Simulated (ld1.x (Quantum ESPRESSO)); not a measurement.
**Pseudopotential generation for Os: ultrasoft, PBE**

Aim: build the potential from the settings below, then test how well it stands in for the atom: other configurations, scattering, ghost states and the plane-wave cutoff that it needs.

The numbers are computed with ld1.x (Quantum ESPRESSO) 7.5 (PBE, scalar-relativistic, spin-unpolarised reference atom).

## Step 1: The atom and the settings

The settings as typed:

```
element                 : osmium (Os, Z = 76)
type                    : ultrasoft
frozen core             : [Kr] 4d10 4f14
valence charge          : 16
reference configuration : 5s2 5p6 5d6 6s2 6p0
partial waves           : 5s (bound): rcut 1.45, rcutus 1.70 bohr; 6s (bound): rcut 1.45, rcutus 1.70 bohr; 5p (bound): rcut 1.65, rcutus 2.00 bohr; 6p (bound, empty): rcut 1.65, rcutus 2.00 bohr; 5d (bound): rcut 2.25, rcutus 2.65 bohr; 5d channel at 3.45 Ry: rcut 2.25, rcutus 2.65 bohr
local potential         : all-electron potential smoothed inside 1.85 bohr (lloc = -1)
core correction         : not asked for
augmentation charge     : PSQ, radius 1.65 bohr
```

The outer shells as boxes (Hund's rule for the drawing; the calculation is spin-unpolarised):

```
[Kr] core
4d [↑↓][↑↓][↑↓][↑↓][↑↓]
4f [↑↓][↑↓][↑↓][↑↓][↑↓][↑↓][↑↓]
5s [↑↓]
5p [↑↓][↑↓][↑↓]
5d [↑↓][↑ ][↑ ][↑ ][↑ ]
6s [↑↓]
6p [  ][  ][  ]
```

An earlier all-electron run gives the scale for the radii.

All-electron outer shells of the reference configuration (PBE, scalar-relativistic, ld1.x):

| shell | level (eV) | outermost node (bohr) | outermost maximum (bohr) |
| --- | --- | --- | --- |
| 4d | -272.86 | 0.21 | 0.44 |
| 5s | -91.55 | 0.51 | 0.91 |
| 4f | -51.98 | – | 0.40 |
| 5p | -50.84 | 0.55 | 1.03 |
| 5d | -6.25 | 0.60 | 1.36 |
| 6s | -6.15 | 1.20 | 2.48 |
| 6p | -1.27 | 1.44 | 3.56 |

## Step 2: Generation

Os.in reads:

```
 &input
   title='Os', zed=76., rel=1, dft='PBE', iswitch=3,
   config='[Xe] 4f14 5d6 6s2 6p0',
   nld=3, rlderiv=2.90, eminld=-9.0, emaxld=5.0, deld=0.04
 /
 &inputp
   pseudotype=3, tm=.true., lloc=-1, rcloc=1.85,
   nlcc=.false.,
   which_augfun='PSQ', rmatch_augfun=1.65,
   file_pseudopw='Os.UPF', file_wfcaegen='ae.wfc', file_wfcncgen='nc.wfc', file_beta='beta', file_chi='chi', file_wfcusgen='us.wfc'
 /
6
5S  1  0   2.00   0.00  1.45  1.70  0.0
6S  2  0   2.00   0.00  1.45  1.70  0.0
5P  2  1   6.00   0.00  1.65  2.00  0.0
6P  3  1   0.00   0.00  1.65  2.00  0.0
5D  3  2   6.00   0.00  2.25  2.65  0.0
5D  3  2   0.00   3.45  2.25  2.65  0.0
 &test
   configts(1)='5s2 5p6 5d6 6s2 6p0'
 /
```

Started as:

```
$ ld1.x < Os.in > Os.out
```

Output in Os.out (without the banner and most projector matrices):

```text
     Program LD1 v.7.5
     --------------------------- All-electron run ----------------------------

     Os
     scalar relativistic calculation

     atomic number is 76.00
     dft =PBE   lsd =0 sic =0 latt =0  beta=0.20 tr2=1.0E-14
     Exchange-correlation= PBE
                           (   1   4   3   4   0   0   0)
     mesh =1275 r(mesh) =  98.91557 a.u. xmin = -7.00 dx = 0.01250
     1 Ry =  13.60569312 eV, c = 137.03599908

     n l     nl                  e(Ry)          e(Ha)          e(eV)
     1 0     1S 1( 2.00)     -5430.1462     -2715.0731    -73880.9027
     2 0     2S 1( 2.00)      -945.6987      -472.8494    -12866.8869
     2 1     2P 1( 6.00)      -823.3600      -411.6800    -11202.3830
     3 0     3S 1( 2.00)      -220.0785      -110.0393     -2994.3208
     3 1     3P 1( 6.00)      -184.1637       -92.0819     -2505.6750
     4 0     4S 1( 2.00)       -46.4449       -23.2225      -631.9155
     4 1     4P 1( 6.00)       -34.6678       -17.3339      -471.6795
     3 2     3D 1(10.00)      -144.0773       -72.0387     -1960.2717
     5 0     5S 1( 2.00)        -6.7289        -3.3645       -91.5514
     5 1     5P 1( 6.00)        -3.7366        -1.8683       -50.8392
     4 2     4D 1(10.00)       -20.0549       -10.0275      -272.8609
     4 3     4F 1(14.00)        -3.8204        -1.9102       -51.9789
     5 2     5D 1( 6.00)        -0.4597        -0.2299        -6.2549
     6 0     6S 1( 2.00)        -0.4518        -0.2259        -6.1465
     6 1     6P 1( 0.00)        -0.0933        -0.0466        -1.2693

     final scf error:  2.4E-15 reached in  25 iterations

     Etot =  -34507.716204 Ry,  -17253.858102 Ha, -469501.397054 eV

     Ekin =   38256.971299 Ry,   19128.485650 Ha,  520512.611316 eV
     Encl =  -85532.524044 Ry,  -42766.262022 Ha,-1163729.274172 eV
     Eh   =   13444.156886 Ry,    6722.078443 Ha,  182917.072883 eV
     Exc  =    -676.320346 Ry,    -338.160173 Ha,   -9201.807080 eV

     normalization and overlap integrals

     s(1S/1S) =  1.000000  <r> =   0.0177  <r2> =    0.0004  r(max) =   0.0110
     s(2S/2S) =  1.000000  <r> =   0.0749  <r2> =    0.0066  r(max) =   0.0636
     s(2P/2P) =  1.000000  <r> =   0.0673  <r2> =    0.0055  r(max) =   0.0520
     s(3S/3S) =  1.000000  <r> =   0.1939  <r2> =    0.0430  r(max) =   0.1794
     s(3P/3P) =  1.000000  <r> =   0.1945  <r2> =    0.0439  r(max) =   0.1772
     s(4S/4S) =  1.000000  <r> =   0.4318  <r2> =    0.2104  r(max) =   0.4042
     s(4P/4P) =  1.000000  <r> =   0.4594  <r2> =    0.2400  r(max) =   0.4250
     s(3D/3D) =  1.000000  <r> =   0.1762  <r2> =    0.0364  r(max) =   0.1450
     s(5S/5S) =  1.000000  <r> =   1.0059  <r2> =    1.1360  r(max) =   0.9110
     s(5P/5P) =  1.000000  <r> =   1.1696  <r2> =    1.5498  r(max) =   1.0323
     s(4D/4D) =  1.000000  <r> =   0.4890  <r2> =    0.2767  r(max) =   0.4357
     s(4F/4F) =  1.000000  <r> =   0.5565  <r2> =    0.3822  r(max) =   0.4042
     s(5D/5D) =  1.000000  <r> =   1.8168  <r2> =    3.9997  r(max) =   1.3590
     s(6S/6S) =  1.000000  <r> =   2.9803  <r2> =   10.1824  r(max) =   2.4763
     s(6P/6P) =  1.000000  <r> =   4.6965  <r2> =   26.2011  r(max) =   3.5582

     ------------------------ End of All-electron run ------------------------

     --------------------- Generating US pseudopotential ---------------------

      Generating local potential from pseudized AE potential:
      Matching radius rcloc =   1.8500

      Local pseudo, rcloc= 1.858 Estimated cut-off energy=     7.33 Ry
      Wfc-us  5S rcutus= 1.681  Estimated cut-off energy=    19.87 Ry
      Wfc-us  6S rcutus= 1.681  Estimated cut-off energy=    40.12 Ry
      Wfc-us  5P rcutus= 2.002  Estimated cut-off energy=    21.72 Ry
      Wfc-us  6P rcutus= 2.002  Estimated cut-off energy=    40.45 Ry
      Wfc-us  5D rcutus= 2.636  Estimated cut-off energy=    17.01 Ry
      Wfc-us  5D rcutus= 2.636  Estimated cut-off energy=    17.19 Ry

     Q pseudized with Bessel functions
     Expected ecutrho=     193.0887 due to l1=  2   l2=  2

     ------------------- End of pseudopotential generation -------------------

     [... the all-electron block is printed once more ...]


     Computing logarithmic derivative in   2.89515
     Computing logarithmic derivative in   2.89515
     Computing the partial wave expansion
     R is outside the sphere for l=    0 j= 0.00
     R is outside the sphere for l=    0 j= 0.00
     R is outside the sphere for l=    1 j= 0.00
     R is outside the sphere for l=    1 j= 0.00
     R is outside the sphere for l=    2 j= 0.00
     R is outside the sphere for l=    2 j= 0.00

     ---------------------- Testing the pseudopotential ----------------------

     Os
     scalar relativistic calculation

     atomic number is 76.00   valence charge is 16.00
     dft =PBE   lsd =0 sic =0 latt =0  beta=0.20 tr2=1.0E-14
     mesh =1275 r(mesh) =  98.91557 xmin = -7.00 dx = 0.01250

     n l     nl             e AE (Ry)        e PS (Ry)    De AE-PS (Ry)
     1 0     5S   1( 2.00)       -6.72891       -6.72869       -0.00022
     2 1     5P   1( 6.00)       -3.73661       -3.73649       -0.00013
     3 2     5D   1( 6.00)       -0.45972       -0.45971       -0.00002
     2 0     6S   1( 2.00)       -0.45176       -0.45174       -0.00002
     3 1     6P   1( 0.00)       -0.09329       -0.09330        0.00000

     eps = 5.8E-15  iter =  8

     Etot =  -34507.716204 Ry,  -17253.858102 Ha, -469501.397054 eV
     Etotps =  -183.396343 Ry,     -91.698171 Ha,   -2495.234359 eV

     Ekin =      41.044307 Ry,      20.522154 Ha,     558.436249 eV
     Encl =    -365.005952 Ry,    -182.502976 Ha,   -4966.158971 eV
     Ehrt =     149.383014 Ry,      74.691507 Ha,    2032.459443 eV
     Ecxc =     -18.285973 Ry,      -9.142986 Ha,    -248.793333 eV
     Epseu=       9.468261 Ry,       4.734130 Ha,     128.822253 eV

     ---------------------- End of pseudopotential test ----------------------
```

It took 2.3 s on 1 thread of Neoverse-V1, shared host. (Generation and the later configuration tests together.)

Partial waves on a coarse radial grid (AE all-electron, PS pseudo):

| r (bohr) | 6s AE | 6s PS | 5s AE | 5s PS |
| --- | --- | --- | --- | --- |
| 0.132 | 0.1313 | 0.2673 | 0.4303 | 0.3825 |
| 0.265 | -0.1201 | 0.4929 | -0.3826 | 0.7333 |
| 0.398 | -0.1585 | 0.6406 | -0.5579 | 1.0192 |
| 0.530 | 0.0630 | 0.6930 | 0.1195 | 1.2176 |
| 0.663 | 0.2504 | 0.6530 | 0.7700 | 1.3214 |
| 0.795 | 0.3108 | 0.5393 | 1.1120 | 1.3313 |
| 0.928 | 0.2636 | 0.3777 | 1.1913 | 1.2600 |
| 1.060 | 0.1523 | 0.1998 | 1.1110 | 1.1297 |
| 1.193 | 0.0126 | 0.0258 | 0.9563 | 0.9634 |
| 1.325 | -0.1287 | -0.1282 | 0.7840 | 0.7883 |
| 1.458 | -0.2592 | -0.2604 | 0.6204 | 0.6223 |
| 1.590 | -0.3703 | -0.3705 | 0.4804 | 0.4806 |
| 1.723 | -0.4616 | -0.4616 | 0.3649 | 0.3649 |
| 1.855 | -0.5321 | -0.5321 | 0.2744 | 0.2744 |
| 1.988 | -0.5847 | -0.5847 | 0.2040 | 0.2040 |
| 2.120 | -0.6208 | -0.6208 | 0.1508 | 0.1508 |
| 2.252 | -0.6433 | -0.6433 | 0.1109 | 0.1109 |
| 2.385 | -0.6544 | -0.6544 | 0.0809 | 0.0809 |
| 2.518 | -0.6559 | -0.6559 | 0.0589 | 0.0589 |
| 2.650 | -0.6499 | -0.6499 | 0.0428 | 0.0428 |
| 2.782 | -0.6378 | -0.6378 | 0.0310 | 0.0310 |
| 2.915 | -0.6209 | -0.6209 | 0.0224 | 0.0224 |
| 3.048 | -0.6004 | -0.6004 | 0.0161 | 0.0161 |
| 3.180 | -0.5775 | -0.5775 | 0.0116 | 0.0116 |
| 3.312 | -0.5527 | -0.5527 | 0.0084 | 0.0084 |
| 3.445 | -0.5266 | -0.5266 | 0.0060 | 0.0060 |

## Step 3: Configuration tests

Os.test.in reads:

```
 &input
   title='Os', zed=76., rel=1, dft='PBE', iswitch=2,
   config='[Xe] 4f14 5d6 6s2 6p0'
 /
 &test
   file_pseudo='Os.UPF', nconf=8,
   configts(1)='5s2 5p6 5d6 6s2 6p0',
   configts(2)='5s2 5p6 5d6 6s1 6p0',
   configts(3)='5s2 5p6 5d6 6s0 6p0',
   configts(4)='5s2 5p6 5d5 6s0 6p0',
   configts(5)='5s2 5p6 5d6 6s0 6p2',
   configts(6)='5s2 5p6 5d6 6s1 6p1',
   configts(7)='5s2 5p6 5d4 6s0 6p0',
   configts(8)='5s2 5p5 5d6 6s2 6p0'
 /
```

Started as:

```
$ ld1.x < Os.test.in > Os.test.out
```

Os.test.out, the pseudopotential blocks, each with the warnings that came before it:

```text
     ---------------------- Testing the pseudopotential ----------------------

     Os
     scalar relativistic calculation

     atomic number is 76.00   valence charge is 16.00
     dft =PBE   lsd =0 sic =0 latt =0  beta=0.20 tr2=1.0E-14
     mesh =1275 r(mesh) =  98.91557 xmin = -7.00 dx = 0.01250

     n l     nl             e AE (Ry)        e PS (Ry)    De AE-PS (Ry)
     1 0     5S   1( 2.00)       -6.72891       -6.72869       -0.00022
     2 1     5P   1( 6.00)       -3.73661       -3.73649       -0.00013
     3 2     5D   1( 6.00)       -0.45972       -0.45971       -0.00002
     2 0     6S   1( 2.00)       -0.45176       -0.45174       -0.00002
     3 1     6P   1( 0.00)       -0.09329       -0.09330        0.00000

     eps = 5.9E-15  iter =  8

     Etot =  -34507.716204 Ry,  -17253.858102 Ha, -469501.397053 eV
     Etotps =  -183.396343 Ry,     -91.698171 Ha,   -2495.234359 eV

     Ekin =      41.044307 Ry,      20.522154 Ha,     558.436250 eV
     Encl =    -365.005952 Ry,    -182.502976 Ha,   -4966.158971 eV
     Ehrt =     149.383014 Ry,      74.691507 Ha,    2032.459443 eV
     Ecxc =     -18.285973 Ry,      -9.142986 Ha,    -248.793333 eV
     Epseu=       9.468261 Ry,       4.734130 Ha,     128.822253 eV

     ---------------------- End of pseudopotential test ----------------------

     ---------------------- Testing the pseudopotential ----------------------

     Os
     scalar relativistic calculation

     atomic number is 76.00   valence charge is 16.00
     dft =PBE   lsd =0 sic =0 latt =0  beta=0.20 tr2=1.0E-14
     mesh =1275 r(mesh) =  98.91557 xmin = -7.00 dx = 0.01250

     n l     nl             e AE (Ry)        e PS (Ry)    De AE-PS (Ry)
     1 0     5S   1( 2.00)       -7.32049       -7.33584        0.01535  !
     2 1     5P   1( 6.00)       -4.33036       -4.33839        0.00803  !
     3 2     5D   1( 6.00)       -1.03916       -1.03865       -0.00051
     2 0     6S   1( 1.00)       -0.96585       -0.96621        0.00036
     3 1     6P   1( 0.00)       -0.52175       -0.52285        0.00110

     eps = 6.9E-15  iter = 36

     Etot =  -34507.012330 Ry,  -17253.506165 Ha, -469491.820349 eV
     Etotps =  -182.691787 Ry,     -91.345893 Ha,   -2485.648387 eV
     dEtot_ae =       0.703875 Ry
     dEtot_ps =       0.704556 Ry,   Delta E=      -0.000681 Ry

     Ekin =      39.147025 Ry,      19.573512 Ha,     532.622407 eV
     Encl =    -355.221313 Ry,    -177.610657 Ha,   -4833.032180 eV
     Ehrt =     140.191941 Ry,      70.095970 Ha,    1907.408523 eV
     Ecxc =     -17.912825 Ry,      -8.956413 Ha,    -243.716407 eV
     Epseu=      11.103387 Ry,       5.551693 Ha,     151.069269 eV

     ---------------------- End of pseudopotential test ----------------------

     Warning: convergence not achieved
     ---------------------- Testing the pseudopotential ----------------------

     Os
     scalar relativistic calculation

     atomic number is 76.00   valence charge is 16.00
     dft =PBE   lsd =0 sic =0 latt =0  beta=0.20 tr2=1.0E-14
     mesh =1275 r(mesh) =  98.91557 xmin = -7.00 dx = 0.01250

     n l     nl             e AE (Ry)        e PS (Ry)    De AE-PS (Ry)
     1 0     5S   1( 2.00)       -7.98976       -8.02331        0.03355  !
     2 1     5P   1( 6.00)       -5.00008       -5.01976        0.01968  !
     3 2     5D   1( 6.00)       -1.68483       -1.68475       -0.00008
     2 0     6S   1( 0.00)       -1.52855       -1.52466       -0.00389
     3 1     6P   1( 0.00)       -1.01023       -1.01927        0.00904  !

     eps = 3.8E+02  iter =201

     Etot =  -34505.769134 Ry,  -17252.884567 Ha, -469474.905810 eV
     Etotps =  -181.446937 Ry,     -90.723469 Ha,   -2468.711348 eV
     dEtot_ae =       1.947070 Ry
     dEtot_ps =       1.949405 Ry,   Delta E=      -0.002335 Ry

     Ekin =      36.122973 Ry,      18.061487 Ha,     491.478088 eV
     Encl =    -343.991582 Ry,    -171.995791 Ha,   -4680.243896 eV
     Ehrt =     130.445764 Ry,      65.222882 Ha,    1774.805040 eV
     Ecxc =     -17.541328 Ry,      -8.770664 Ha,    -238.661925 eV
     Epseu=      13.517235 Ry,       6.758617 Ha,     183.911345 eV

     ---------------------- End of pseudopotential test ----------------------

     ---------------------- Testing the pseudopotential ----------------------

     Os
     scalar relativistic calculation

     atomic number is 76.00   valence charge is 16.00
     dft =PBE   lsd =0 sic =0 latt =0  beta=0.20 tr2=1.0E-14
     mesh =1275 r(mesh) =  98.91557 xmin = -7.00 dx = 0.01250

     n l     nl             e AE (Ry)        e PS (Ry)    De AE-PS (Ry)
     1 0     5S   1( 2.00)       -8.98368       -9.02303        0.03935  !
     2 1     5P   1( 6.00)       -5.97399       -5.99865        0.02467  !
     3 2     5D   1( 5.00)       -2.57129       -2.57505        0.00376
     2 0     6S   1( 0.00)       -2.23706       -2.23378       -0.00328
     3 1     6P   1( 0.00)       -1.62213       -1.64577        0.02364  !

     eps = 7.5E-15  iter =135

     Etot =  -34503.648948 Ry,  -17251.824474 Ha, -469446.059215 eV
     Etotps =  -179.328164 Ry,     -89.664082 Ha,   -2439.883965 eV
     dEtot_ae =       4.067256 Ry
     dEtot_ps =       4.068179 Ry,   Delta E=      -0.000923 Ry

     Ekin =      34.790956 Ry,      17.395478 Ha,     473.355071 eV
     Encl =    -327.865280 Ry,    -163.932640 Ha,   -4460.834385 eV
     Ehrt =     117.403456 Ry,      58.701728 Ha,    1597.355393 eV
     Ecxc =     -16.619067 Ry,      -8.309533 Ha,    -226.113925 eV
     Epseu=      12.961771 Ry,       6.480886 Ha,     176.353879 eV

     ---------------------- End of pseudopotential test ----------------------
```

5 tests gave no usable energy difference (5s2 5p6 5d6 6s0 6p0; 5s2 5p6 5d6 6s0 6p2; 5s2 5p6 5d6 6s1 6p1; 5s2 5p6 5d4 6s0 6p0; others); the test run stopped with "negative rho".

Energies count from the reference configuration 5s2 5p6 5d6 6s2 6p0; the error is all-electron less pseudo.

```tsv
valence configuration	charge	ΔE all-electron (eV)	error AE − PS (meV)
5s2 5p6 5d6 6s1 6p0	+1	9.577	-9.3
5s2 5p6 5d5 6s0 6p0	+3	55.338	-13
```

## Step 4: Logarithmic derivatives

Taken from the files of the generation run. The phase is arctan(r·u′/u) with u = r·R, unwrapped, with energies in Ry. A pole is an energy at which the radial function vanishes at the test radius. The pseudo phase is shifted by a multiple of π to meet the all-electron one at the reference energy. Levels narrower than the energy grid can be missing from the poles. Left out: p, where the overlap operator is not positive , so their phases aren't trusted. The last column is the largest difference on the grid between −1 and +1 Ry.

```tsv
channel	radius (bohr)	reference (Ry)	poles AE	poles PS	window around the reference with phases within 0.05 rad (Ry)	largest difference near zero (rad)
s	2.90	-0.45	-6.74, 1.04	-6.74, 1.04	below 4.1	0.000
d	2.90	-0.46	-0.17, 4.90	-0.17, 4.87	the whole range	0.004
```

Phases (rad) along the scan:

| E (Ry) | d AE | d PS | s AE | s PS |
| --- | --- | --- | --- | --- |
| -9.00 | 1.455 | 1.455 | 1.450 | 1.450 |
| -8.52 | 1.452 | 1.452 | 1.446 | 1.446 |
| -8.04 | 1.449 | 1.448 | 1.441 | 1.441 |
| -7.56 | 1.445 | 1.445 | 1.436 | 1.436 |
| -7.08 | 1.440 | 1.440 | 1.430 | 1.430 |
| -6.60 | 1.436 | 1.435 | -1.709 | -1.709 |
| -6.12 | 1.431 | 1.430 | -1.720 | -1.720 |
| -5.64 | 1.425 | 1.424 | -1.728 | -1.728 |
| -5.16 | 1.418 | 1.417 | -1.738 | -1.738 |
| -4.68 | 1.410 | 1.409 | -1.748 | -1.748 |
| -4.20 | 1.400 | 1.400 | -1.761 | -1.761 |
| -3.72 | 1.389 | 1.389 | -1.777 | -1.777 |
| -3.24 | 1.375 | 1.375 | -1.799 | -1.798 |
| -2.76 | 1.357 | 1.356 | -1.828 | -1.828 |
| -2.28 | 1.332 | 1.331 | -1.871 | -1.871 |
| -1.80 | 1.293 | 1.292 | -1.944 | -1.944 |
| -1.32 | 1.217 | 1.215 | -2.097 | -2.097 |
| -0.84 | 0.927 | 0.924 | -2.582 | -2.582 |
| -0.36 | -1.360 | -1.361 | -3.923 | -3.923 |
| 0.12 | -1.703 | -1.704 | -4.463 | -4.463 |
| 0.60 | -1.831 | -1.835 | -4.632 | -4.632 |
| 1.08 | -1.981 | -1.987 | -4.718 | -4.718 |
| 1.56 | -2.294 | -2.308 | -4.779 | -4.779 |
| 2.04 | -3.222 | -3.247 | -4.833 | -4.833 |
| 2.52 | -4.131 | -4.136 | -4.894 | -4.893 |
| 3.00 | -4.429 | -4.429 | -4.979 | -4.976 |
| 3.48 | -4.556 | -4.556 | -5.133 | -5.125 |
| 3.96 | -4.627 | -4.628 | -5.533 | -5.503 |
| 4.44 | -4.676 | -4.677 | -6.655 | -6.584 |
| 4.92 | -4.714 | -4.716 | -7.354 | -7.327 |

## Step 5: Plane-wave convergence, by spherical Bessel functions

A separate test, outside the generator: the pseudo-atom's Hamiltonian at the reference potential is diagonalised in spherical Bessel functions j_l(qr) that vanish at 20 bohr, with q² up to the cutoff.

No cutoffs are read. The overlap operator is not positive in p (lowest eigenvalue -2.032), so the test is not defined there. The ghost test is not conclusive.

## Step 6: What came out

```
                                                quantity                                                value
                                                 cutoffs                                       not determined
                                            bound ghosts                                       not determined
                            largest test error (AE − PS)  -13 meV, for 5s2 5p6 5d5 6s0 6p0 (5 tests unsolved)
largest phase difference near zero energy, channels read                                            0.004 rad
         lowest eigenvalue of the overlap (Bessel basis)                                           -2.032 (p)
               density cutoff estimated by the generator                                               193 Ry
```

The overlap operator is not positive definite in p, so a plane-wave run would break down once the basis is large enough. By total energies transferability is good where solved: the largest error is 13 meV on 55.3 eV, for 5s2 5p6 5d5 6s0 6p0. The test run broke off, so later configurations gave nothing; the verdict rests on few tests. No cutoffs are read. Ghosts could not be judged. Near zero energy the phases of the channels with partial waves that could be evaluated agree within 0.004 rad. These are tests on the free atom; a crystal test is still owed.
